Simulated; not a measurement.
# WC: the cost of one run

Program: an electronic-structure code. Level of theory: DFT PBE, scalar-relativistic, plane waves, PAW. These are calculated values, not measurements.

1 further run of the same task is left out (set aside as unsound or not needed).

### 1 The system as given

Symmetry: P-6m2, No. 187, hexagonal system. Conventional cell: a = 2.916 Å, b = 2.916 Å, c = 2.824 Å, α = 90.00°, β = 90.00°, γ = 120.00°. Around Mo (site symmetry -6m2) lie 6 C at 2.20 Å. Around C (site symmetry -6m2) lie 6 Mo at 2.20 Å.

Coordinates:

```cif
data_structure
_symmetry_space_group_name_H-M 'P-6m2'
_symmetry_Int_Tables_number 187
_cell_length_a 2.9164
_cell_length_b 2.9164
_cell_length_c 2.8240
_cell_angle_alpha 90.000
_cell_angle_beta 90.000
_cell_angle_gamma 120.000
_cell_volume 20.80
loop_
_atom_site_label
_atom_site_type_symbol
_atom_site_symmetry_multiplicity
_atom_site_Wyckoff_symbol
_atom_site_fract_x
_atom_site_fract_y
_atom_site_fract_z
_atom_site_occupancy
Mo1 Mo 1 a 0.00000 0.00000 0.00000 1
C1 C 1 d 0.33333 0.66667 0.50000 1
```

It goes back to an entry of the Materials Project, which need not be the stable form.

This cell was relaxed beforehand with the same method: volume 10.40 Å³/atom, gap on the mesh none (metal).

### 2 Swap Mo → W

WC starts from the relaxed positions of MoC, with all lengths scaled by 1.023, a guess from tabulated radii.

### 3 A first look at the start (WC)

input.yaml reads:

```yaml
crystal:
  lattice:
    - [2.9829182407, 0.0, 0.0]
    - [-1.4914591204, 2.5832829739, 0.0]
    - [0.0, 0.0, 2.8883623718]
  atoms:
    - { symbol: W, position: [0.0, 0.0, 0.0] }
    - { symbol: C, position: [0.3333333333, 0.6666666667, 0.5] }
basis:
  ecutwfc: 420
kpoints:
  mp_grid: { grid: [9, 9, 6] }
hamiltonian:
  xc: pbe
scf:
  occupations: { method: gaussian, width: 0.1 }
output:
  forces: true
  stress: true
  eigenvalues: true
```

**Question.** How long does this run take on 1 thread of an Arm CPU, shared host, and how much memory does it need?

About 1.9 s, with a peak of 0.27 GiB.
